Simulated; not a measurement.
# Ti6CO: the cost of one run

Program: an electronic-structure code. Level of theory: DFT PBE+D3(BJ), scalar-relativistic, plane waves, PAW. These are calculated values, not measurements.

2 further runs of the same task are left out: 2 set aside as unsound or not needed.

### 1 The structure to begin with

Symmetry: Im-3m, No. 229, cubic system. Conventional cell: a = 3.195 Å, b = 3.195 Å, c = 3.195 Å, α = 90.00°, β = 90.00°, γ = 90.00°. Ti (site symmetry m-3m) is surrounded by 8 Ti at 2.77 Å.

Structure file:

```
CELL_PARAMETERS angstrom
-1.59769 1.59769 1.59769
1.59769 -1.59769 1.59769
1.59769 1.59769 -1.59769
ATOMIC_POSITIONS crystal
Ti 0.00000 0.00000 0.00000
```

This cell was relaxed beforehand with the same method: volume 16.31 Å³/atom, gap on the mesh none (metal).

### 2 Setting up the map

Atoms count from 1 in the order of the input.

CO (O end down) is moved over the surface cell at a fixed height above a rigid substrate; the origin of the map has the adsorbate above Ti6; the height is held at 3.30 Å.

First coordinate, position of O7 along the first surface vector, from above Ti6: 6 values from 0.000 to 0.833, periodic. Second coordinate, position of O7 along the second surface vector, from above Ti6: 6 values from 0.000 to 0.833, periodic.

Nothing else is relaxed. Points are written as (first, second).

The two vectors of the plane (Å): (4.519, 0.000, 0.000); (-2.260, 3.913, 0.000).

### 3 Grid point (0/6, 0/6) of the map's two axes

A dipole layer in the vacuum cancels the field that periodic copies would set up if the slab's two faces differ.

The input, input.yaml:

```yaml
crystal:
  lattice:
    - [4.518955723, 0.0, 0.0]
    - [-2.2594778615, 3.9135304547, 0.0]
    - [0.0, 0.0, 23.2376940509]
  atoms:
    - { symbol: Ti, position: [0.6666666667, 0.3333333333, 0.1721341193] }
    - { symbol: Ti, position: [0.3333333333, 0.6666666667, 0.211829451] }
    - { symbol: Ti, position: [0.0, 0.0, 0.2515247828] }
    - { symbol: Ti, position: [0.6666666667, 0.3333333333, 0.2890012071] }
    - { symbol: Ti, position: [0.3333333333, 0.6666666667, 0.3194298608] }
    - { symbol: Ti, position: [0.0, 0.0, 0.3652554351] }
    - { symbol: O, position: [0.0, 0.0, 0.5072660835] }
    - { symbol: C, position: [0.0, 0.0, 0.5567546428] }
basis:
  ecutwfc: 420
kpoints:
  mp_grid: { grid: [6, 6, 1] }
hamiltonian:
  xc: pbe
  pseudopotentials: { kind: paw, paw: { folder: soft_1 } }
  dispersion: d3bj
scf:
  occupations: { method: gaussian, width: 0.1 }
output:
  forces: true
  eigenvalues: true
efield:
  axis: 3
  dipole_correction: true
  ramp_width: 0.04
```

The run is started by

```bash
dft run input.yaml --threads 1 --pin off --max-ram 3072MiB --backend cpu --events-out ev --progress --plain --runs-dir out
```

Q: Estimate wall time and peak memory on 1 thread of AMD EPYC 7R43 (Zen 3), shared host.

About 28 s, with a peak of 0.57 GiB.
